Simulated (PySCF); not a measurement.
# CCSDT/LANL2DZ (core potential) run of InH3 (SMILES [InH3])

What is the vertical ionisation energy of InH3 at CCSDT/LANL2DZ (core potential)? Input form: a Python script.

Program for the calculation: PySCF 2.14.0.

7 further runs of the same task are left out: 7 set aside as unsound or not needed.

## 1. The system as given

InH3: 4 atoms, total charge 0, spin state singlet. As SMILES, `[InH3]`. Geometry: relaxed at PBE0-D4/def2-TZVP.

Bond lengths: In1–H2 1.724 Å, In1–H3 1.724 Å, In1–H4 1.724 Å. Angles: H2–In1–H3 120.0°, H2–In1–H4 120.0°, H3–In1–H4 120.0°.

## 2. A single-point energy at CCSDT/LANL2DZ (core potential)

Input file job.py:

```python
from pyscf import gto, cc

mol = gto.M(
    atom='''
In   0.013900  -0.015100  -0.005100
H    0.415500   1.516000   0.678200
H   -1.095600  -0.107300  -1.321400
H    0.721800  -1.454000   0.628000
''',
    basis='lanl2dz',
    charge=0,
    ecp={'In': 'lanl2dz'},
    verbose=3,
    max_memory=1860,
)

mf = mol.RHF()
mf.conv_tol = 1e-10
mf.kernel()
if not mf.converged:
    mf = mf.newton().run(mf.mo_coeff, mf.mo_occ)

mycc = cc.CCSDT(mf)
mycc.kernel()
etot = mycc.e_tot
print(f'total energy: {etot:.8f} hartree')
```

Command:

```
$ OMP_NUM_THREADS=1 python job.py
```

Standard output:

```text
converged SCF energy = -3.47752605334493
_make_eris_incore_RCCSDT

WARN: A large `blksize` is being used, which may cause large memory consumption
      for storing contraction intermediates. If memory is sufficient, consider using
      `pyscf.cc.rccsdt_highm.RCCSDT` instead.

WARN: A large `blksize_oovv` is being used, which may cause large memory consumption
      for storing contraction intermediates. If memory is sufficient, consider using
      `pyscf.cc.rccsdt_highm.RCCSDT` instead.

WARN: A large `blksize_oooo` is being used, which may cause large memory consumption
      for storing contraction intermediates. If memory is sufficient, consider using
      `pyscf.cc.rccsdt_highm.RCCSDT` instead.

RCCSDT converged
E(RCCSDT) = -3.535158898876021   E_corr = -0.05763284553108943
E_corr(same-spin) = -0.00144648721185428
E_corr(oppo-spin) = -0.0561863583192352
total energy: -3.53515890 hartree
```

Run time: 1.1 s. Hardware: 1 thread of Intel Xeon Platinum 8259CL at 2.50GHz (Skylake/Cascade Lake), shared host; peak memory 0.12 GiB.

## 3. The doublet cation at the same level

Input file job.py:

```python
from pyscf import gto, cc

mol = gto.Mole()
mol.atom = '''
In     0.026267    -0.028535    -0.009638
H      0.785181     2.864825     1.281612
H     -2.070384    -0.202768    -2.497084
H      1.364004    -2.747662     1.186748
'''
mol.max_memory = 1860
mol.spin = 1
mol.ecp = {'In': 'lanl2dz'}
mol.unit = 'bohr'
mol.verbose = 3
mol.charge = 1
mol.basis = 'lanl2dz'
mol.build()

hf = mol.UHF()
hf.conv_tol = 1e-10
hf.kernel()
if not hf.converged:
    hf = hf.newton().run(hf.mo_coeff, hf.mo_occ)

mycc = cc.CCSDT(hf)
mycc.kernel()
e_tot = mycc.e_tot
print('E = %.10f Eh' % e_tot)
```

Command:

```
$ OMP_NUM_THREADS=1 python job.py
```

Standard output:

```text
converged SCF energy = -3.10343505609196  <S^2> = 0.88234562  2S+1 = 2.1282346
_make_eris_incore_UCCSDT

WARN: A large `blksize_v_aaa` is being used, which may cause large memory consumption
      for storing contraction intermediates. If memory is sufficient, consider using
      `pyscf.cc.uccsdt_highm.UCCSDT` instead.

WARN: A large `blksize_v_aab` is being used, which may cause large memory consumption
      for storing contraction intermediates. If memory is sufficient, consider using
      `pyscf.cc.uccsdt_highm.UCCSDT` instead.

UCCSDT converged
E(UCCSDT) = -3.155994669429935   E_corr = -0.05255961333797957
E_corr(same-spin) = -0.00112071049307729
E_corr(oppo-spin) = -0.0514389028449023
E = -3.1559946694 Eh
```

Run time: 1.8 s. Hardware: 1 thread of Intel Xeon Platinum 8259CL at 2.50GHz (Skylake/Cascade Lake), shared host; peak memory 0.12 GiB.

## 4. Outcome

Level: CCSDT/LANL2DZ (core potential).

| quantity | value |
| --- | --- |
| singlet InH3: total energy | -3.53516 Eh |
| singlet InH3: dipole moment (Hartree–Fock density) | 0.00 D |
| singlet InH3: HOMO energy (Hartree–Fock orbitals) | -11.13 eV |
| singlet InH3: LUMO energy (Hartree–Fock orbitals) | 0.52 eV |
| singlet InH3: HOMO–LUMO gap (Hartree–Fock orbitals) | 11.65 eV |
| singlet InH3: correlation energy | -57.6 mEh |
| singlet InH3: T1 diagnostic | 0.012 |
| doublet cation: total energy | -3.15599 Eh |
| doublet cation: HOMO energy (Hartree–Fock orbitals) (highest over α and β) | -16.89 eV |
| doublet cation: LUMO energy (Hartree–Fock orbitals) (lowest over α and β) | -9.37 eV |
| doublet cation: correlation energy | -52.6 mEh |
| doublet cation: ⟨S²⟩ of the reference determinant | 0.882 |
| doublet cation: T1 diagnostic | 0.036 |
| vertical ionisation energy (to the doublet cation) | 10.318 eV |

Removing an electron at fixed nuclei costs 10.32 eV (995 kJ/mol). ⟨S²⟩ (doublet cation) is 0.88 where a pure doublet has 0.75: the reference is spin-contaminated. Mulliken charges (doublet cation) of the mean-field density run from -0.06 on H3 to +0.86 on In1.
